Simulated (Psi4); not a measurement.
# triplet AgF at 4 levels

We compute a comparison of 4 runs (UBHLYP/def2-TZVP, UBLYP/def2-TZVP, UCAM-B3LYP/def2-TZVP, USVWN5/def2-TZVP) of triplet AgF. 

Program for the calculation: Psi4 1.11.

## (1) The structure to begin with

AgF: 2 atoms, total charge 0, spin state triplet. SMILES of the parent species: `[F][Ag]`. Geometry: relaxed at PBE0-D4/def2-TZVP. That shape belongs to the parent species and isn't relaxed for this state.

Bond lengths: F1–Ag2 1.986 Å.

## (2) The energy at UBHLYP/def2-TZVP (core potential) (run 1)

The input, agf.json:

```json
{
  "schema_name": "qcschema_input",
  "schema_version": 1,
  "molecule": {
    "schema_name": "qcschema_molecule",
    "schema_version": 2,
    "symbols": ["F", "Ag"],
    "geometry": [1.62516447, -0.63173544, 0.80426744, -1.56941755, 0.51797393, -0.79651956],
    "molecular_charge": 0,
    "molecular_multiplicity": 3,
    "fix_symmetry": "c1"
  },
  "driver": "energy",
  "model": {
    "method": "bhhlyp",
    "basis": "def2-TZVP"
  },
  "keywords": {
    "reference": "uks",
    "puream": true,
    "e_convergence": 1e-09,
    "d_convergence": 1e-08,
    "scf_type": "pk",
    "dft_radial_points": 99,
    "dft_spherical_points": 590,
    "maxiter": 100
  }
}
```

The run is started by

```
$ psi4 --qcschema agf.json -n 1 --memory 1600MB
```

stdout:

```text
[...]
    !!!  WARNING: ECP capability is in beta. Please check occupations closely.  !!!
[...]
  Running in c1 symmetry.
[...]
  Nuclear repulsion =   45.555955623270691
[...]
  Multiplicity = 3
[...]
  Nalpha       = 15
  Nbeta        = 13
[...]
    Number of basis functions: 71
[...]
   @UKS iter   1:  -246.46220190749679   -3.75419e-01   9.22615e-03 ADIIS/DIIS
[...]
   @UKS iter  17:  -246.62462184112417   -3.95062e-12   3.09210e-09 DIIS
[...]
   @S^2 Observed:                2.008490461E+00
[...]
    Orbital Energies [Eh]
    ---------------------
    Alpha Occupied:
       1A    -25.292673     2A     -4.097670     3A     -2.656901
       4A     -2.622711     5A     -2.622711     6A     -1.307865
       7A     -0.612689     8A     -0.539440     9A     -0.539440
      10A     -0.507303    11A     -0.507303    12A     -0.479746
      13A     -0.468317    14A     -0.468317    15A     -0.238779
    Alpha Virtual:
      16A     -0.001573    17A     -0.001573    18A      0.042639
      19A      0.106193    20A      0.202299    21A      0.202299
      22A      0.260700    23A      0.410953    24A      0.410953
      25A      0.443457    26A      0.443457    27A      0.471461
[...]
  @UKS Final Energy:  -246.62462184112417
   => Energetics <=
    Nuclear Repulsion Energy =             45.5559556232706910
    One-Electron Energy =                -490.5493648260587634
    Two-Electron Energy =                 211.1416524495017768
    DFT Exchange-Correlation Energy =     -12.7728650878378698
    Empirical Dispersion Energy =           0.0000000000000000
    VV10 Nonlocal Energy =                  0.0000000000000000
    Total Energy =                       -246.6246218411241671
[...]
 Multipole Moments:
 ------------------------------------------------------------------------------------
     Multipole            Electronic (a.u.)      Nuclear  (a.u.)        Total (a.u.)
 ------------------------------------------------------------------------------------
 L = 1.  Multiply by 2.5417464519 to convert [e a0] to [Debye]
 Dipole X            :         -0.0000001           -0.0000000           -0.0000001
 Dipole Y            :          0.0000000            0.0000000            0.0000000
 Dipole Z            :        -18.5622487           17.9231738           -0.6390749
 Magnitude           :                                                    0.6390749
[...]
```

The result, in JSON:

```text
{
 "driver": "energy",
 "model": {
  "method": "bhhlyp",
  "basis": "def2-TZVP"
 },
 "success": true,
 "return_result": -246.62462184112417,
 "properties": {
  "calcinfo_nbasis": 71,
  "calcinfo_nmo": 71,
  "calcinfo_nalpha": 15,
  "calcinfo_nbeta": 13,
  "calcinfo_natom": 2,
  "nuclear_repulsion_energy": 45.55595562327069,
  "return_energy": -246.62462184112417,
  "scf_one_electron_energy": -490.54936482605876,
  "scf_two_electron_energy": 211.14165244950178,
  "scf_xc_energy": -12.77286508783787,
  "scf_dipole_moment": [-5.5228482729585197e-08, 1.1313783061825178e-08, -0.6390748798640935],
  "scf_total_energy": -246.62462184112417,
  "scf_iterations": 17
 }
}
```

It took 16 s on 1 thread of AMD EPYC 7R43 (Zen 3), shared host; peak memory 0.44 GiB.

## (3) The energy at UBLYP/def2-TZVP (core potential) (run 2)

The input, job.py:

```python
import psi4

psi4.set_memory('1600 MB')
psi4.set_num_threads(1)
psi4.set_output_file('run.log', False)

m = psi4.geometry("""
0 3
F      0.860000    -0.334300     0.425600
Ag    -0.830500     0.274100    -0.421500
symmetry c1
no_reorient
no_com
""")

psi4.set_options({
    'basis': 'def2-TZVP',
    'reference': 'uks',
    'puream': True,
    'e_convergence': 1e-09,
    'd_convergence': 1e-08,
    'scf_type': 'pk',
    'dft_radial_points': 99,
    'dft_spherical_points': 590,
    'maxiter': 100,
})

result = psi4.energy("blyp")
print(f'blyp energy: {result:.10f} Eh')
for k, v in sorted(psi4.core.scalar_variables().items()):
    print(f'{k:45s} {v:18.10f}')
```

The run is started by

```
$ python job.py
```

run.log:

```text
[...]
    !!!  WARNING: ECP capability is in beta. Please check occupations closely.  !!!
[...]
  Running in c1 symmetry.
[...]
  Nuclear repulsion =   45.555955651914481
[...]
  Multiplicity = 3
[...]
  Nalpha       = 15
  Nbeta        = 13
[...]
    Number of basis functions: 71
[...]
   @UKS iter   1:  -246.47949196297483   -1.23612e-01   1.16284e-02 DIIS/ADIIS
[...]
   @UKS iter  15:  -246.73963994825968   -1.05160e-12   5.48541e-09 DIIS
[...]
   @S^2 Observed:                2.001560870E+00
[...]
    Orbital Energies [Eh]
    ---------------------
    Alpha Occupied:
       1A    -24.269794     2A     -3.676531     3A     -2.321528
       4A     -2.293076     5A     -2.293076     6A     -1.032263
       7A     -0.442076     8A     -0.381182     9A     -0.381182
      10A     -0.356483    11A     -0.356483    12A     -0.329899
      13A     -0.311323    14A     -0.311323    15A     -0.182681
    Alpha Virtual:
      16A     -0.041639    17A     -0.041639    18A      0.002513
      19A      0.064617    20A      0.149161    21A      0.149161
      22A      0.194462    23A      0.335580    24A      0.335580
      25A      0.363138    26A      0.363138    27A      0.389209
[...]
  @UKS Final Energy:  -246.73963994825968
   => Energetics <=
    Nuclear Repulsion Energy =             45.5559556519144806
    One-Electron Energy =                -490.1372118259823196
    Two-Electron Energy =                 222.2872179492516125
    DFT Exchange-Correlation Energy =     -24.4456017234434384
    Empirical Dispersion Energy =           0.0000000000000000
    VV10 Nonlocal Energy =                  0.0000000000000000
    Total Energy =                       -246.7396399482596792
[...]
 Multipole Moments:
 ------------------------------------------------------------------------------------
     Multipole            Electronic (a.u.)      Nuclear  (a.u.)        Total (a.u.)
 ------------------------------------------------------------------------------------
 L = 1.  Multiply by 2.5417464519 to convert [e a0] to [Debye]
 Dipole X            :         14.6778169          -15.1924532           -0.5146363
 Dipole Y            :         -3.9706714            4.1558857            0.1852143
 Dipole Z            :          7.6375834           -7.8954647           -0.2578814
 Magnitude           :                                                    0.6046963
[...]
```

Standard output:

```text
blyp energy: -246.7396399483 Eh
CURRENT ENERGY                                   -246.7396399483
CURRENT REFERENCE ENERGY                         -246.7396399483
DD SOLVATION ENERGY                                 0.0000000000
DFT FUNCTIONAL TOTAL ENERGY                      -246.7396399483
DFT TOTAL ENERGY                                 -246.7396399483
DFT VV10 ENERGY                                     0.0000000000
DFT XC ENERGY                                     -24.4456017234
GRID ELECTRONS ALPHA                               15.0000007953
GRID ELECTRONS BETA                                13.0000008362
GRID ELECTRONS TOTAL                               28.0000016315
NUCLEAR REPULSION ENERGY                           45.5559556519
ONE-ELECTRON ENERGY                              -490.1372118260
PCM POLARIZATION ENERGY                             0.0000000000
PE ENERGY                                           0.0000000000
SCF ITERATION ENERGY                             -246.7396399483
SCF ITERATIONS                                     15.0000000000
SCF TOTAL ENERGY                                 -246.7396399483
TWO-ELECTRON ENERGY                               222.2872179493
XC GRID RADIAL POINTS                              99.0000000000
XC GRID SPHERICAL POINTS                          590.0000000000
XC GRID TOTAL POINTS                           110751.0000000000
```

It took 9 s on 1 thread of AMD EPYC 7R43 (Zen 3), shared host; peak memory 0.44 GiB.

Run 3 isn't shown in full; the table further down has it.

## (4) Energy and forces at USVWN5/def2-TZVP (core potential) (run 4)

The input, job.py:

```python
import psi4

psi4.set_memory(1600000000)
psi4.set_num_threads(1)
psi4.core.set_output_file('output.dat', False)

molecule = psi4.geometry("""
0 3
F      0.860000    -0.334300     0.425600
Ag    -0.830500     0.274100    -0.421500
symmetry c1
""")

psi4.set_options({
    'basis': 'def2-TZVP',
    'reference': 'uks',
    'puream': True,
    'e_convergence': 1e-09,
    'd_convergence': 1e-08,
    'scf_type': 'pk',
    'dft_radial_points': 99,
    'dft_spherical_points': 590,
    'maxiter': 100,
})

energy_value = psi4.gradient("scf", dft_functional={"name": "SVWN5", "x_functionals": {"LDA_X": {}}, "c_functionals": {"LDA_C_VWN": {}}})
print('gradient / Eh bohr^-1')
print(energy_value.np.round(6))
for k, v in sorted(psi4.core.scalar_variables().items()):
    print(f'{k:45s} {v:18.10f}')
```

The run is started by

```
$ python job.py
```

output.dat:

```text
[...]
    !!!  WARNING: ECP capability is in beta. Please check occupations closely.  !!!
[...]
  Running in c1 symmetry.
[...]
  Nuclear repulsion =   45.555955651914481
[...]
  Multiplicity = 3
[...]
  Nalpha       = 15
  Nbeta        = 13
[...]
    Number of basis functions: 71
[...]
   @UKS iter   1:  -245.60856479207470   -1.22503e-01   1.18816e-02 DIIS/ADIIS
[...]
   @UKS iter  14:  -245.87779273564695   -5.96856e-13   3.39512e-10 DIIS
[...]
   @S^2 Observed:                2.001323419E+00
[...]
    Orbital Energies [Eh]
    ---------------------
    Alpha Occupied:
       1A    -24.086028     2A     -3.678650     3A     -2.326165
       4A     -2.298443     5A     -2.298443     6A     -1.032848
       7A     -0.456402     8A     -0.396649     9A     -0.396649
      10A     -0.371001    11A     -0.371001    12A     -0.341711
      13A     -0.323806    14A     -0.323806    15A     -0.196185
    Alpha Virtual:
      16A     -0.050074    17A     -0.050074    18A     -0.003208
      19A      0.060938    20A      0.144213    21A      0.144213
      22A      0.185825    23A      0.324077    24A      0.324077
      25A      0.347770    26A      0.347770    27A      0.378550
[...]
  @UKS Final Energy:  -245.87779273564695
   => Energetics <=
    Nuclear Repulsion Energy =             45.5559556519144806
    One-Electron Energy =                -489.7862329004750563
    Two-Electron Energy =                 221.8604456573624191
    DFT Exchange-Correlation Energy =     -23.5079611444487995
    Empirical Dispersion Energy =           0.0000000000000000
    VV10 Nonlocal Energy =                  0.0000000000000000
    Total Energy =                       -245.8777927356469490
[...]
 Multipole Moments:
 ------------------------------------------------------------------------------------
     Multipole            Electronic (a.u.)      Nuclear  (a.u.)        Total (a.u.)
 ------------------------------------------------------------------------------------
 L = 1.  Multiply by 2.5417464519 to convert [e a0] to [Debye]
 Dipole X            :          0.0000000           -0.0000000            0.0000000
 Dipole Y            :         -0.0000000           -0.0000000           -0.0000000
 Dipole Z            :        -18.5576292           17.9231738           -0.6344553
 Magnitude           :                                                    0.6344553
[...]
  -Total Gradient:
     Atom            X                  Y                   Z
    ------   -----------------  -----------------  -----------------
       1       -0.000000000030     0.000000000027     0.005872124074
       2        0.000000000030    -0.000000000028    -0.005877779729
[...]
```

The script printed:

```text
gradient / Eh bohr^-1
[[-0.        0.        0.005872]
 [ 0.       -0.       -0.005878]]
CURRENT ENERGY                                   -245.8777927356
CURRENT REFERENCE ENERGY                         -245.8777927356
DD SOLVATION ENERGY                                 0.0000000000
DFT FUNCTIONAL TOTAL ENERGY                      -245.8777927356
DFT TOTAL ENERGY                                 -245.8777927356
DFT VV10 ENERGY                                     0.0000000000
DFT XC ENERGY                                     -23.5079611444
GRID ELECTRONS ALPHA                               15.0000007955
GRID ELECTRONS BETA                                13.0000008326
GRID ELECTRONS TOTAL                               28.0000016280
NUCLEAR REPULSION ENERGY                           45.5559556519
ONE-ELECTRON ENERGY                              -489.7862329005
PCM POLARIZATION ENERGY                             0.0000000000
PE ENERGY                                           0.0000000000
SCF ITERATION ENERGY                             -245.8777927356
SCF ITERATIONS                                     14.0000000000
SCF TOTAL ENERGY                                 -245.8777927356
TWO-ELECTRON ENERGY                               221.8604456574
XC GRID RADIAL POINTS                              99.0000000000
XC GRID SPHERICAL POINTS                          590.0000000000
XC GRID TOTAL POINTS                           110752.0000000000
```

Run time: 9.3 s. Hardware: 1 thread of AMD EPYC 7R43 (Zen 3), shared host; peak memory 0.3 GiB.

## (5) All runs side by side

```
run                                  level      task  energy (Eh)  dipole moment (D)  HOMO energy (eV)   ⟨S²⟩  wall time
  1      UBHLYP/def2-TZVP (core potential)    energy  -246.624622               1.62             -6.50  2.008       16 s
  2       UBLYP/def2-TZVP (core potential)    energy  -246.739640               1.54             -4.97  2.002        9 s
  3  UCAM-B3LYP/def2-TZVP (core potential)  gradient  -246.707444               1.66             -7.06  2.004       19 s
  4      USVWN5/def2-TZVP (core potential)  gradient  -245.877793               1.61             -5.34  2.001      9.3 s
```

## (6) Summary of results

| quantity | value |
| --- | --- |
| run 4: total energy | -245.87779 Eh |
| run 4: dipole moment | 1.61 D |
| run 4: HOMO energy (highest over α and β) | -5.34 eV |
| run 4: ⟨S²⟩ | 2.001 |
| run 4: largest force on an atom | 0.302 eV/Å |

What this shows: The dipole moment (its size) runs from 1.54 D (UBLYP/def2-TZVP) to 1.66 D (UCAM-B3LYP/def2-TZVP). Totals of different functionals can't be ranked against each other. All runs together took 53 s, the longest 19 s.
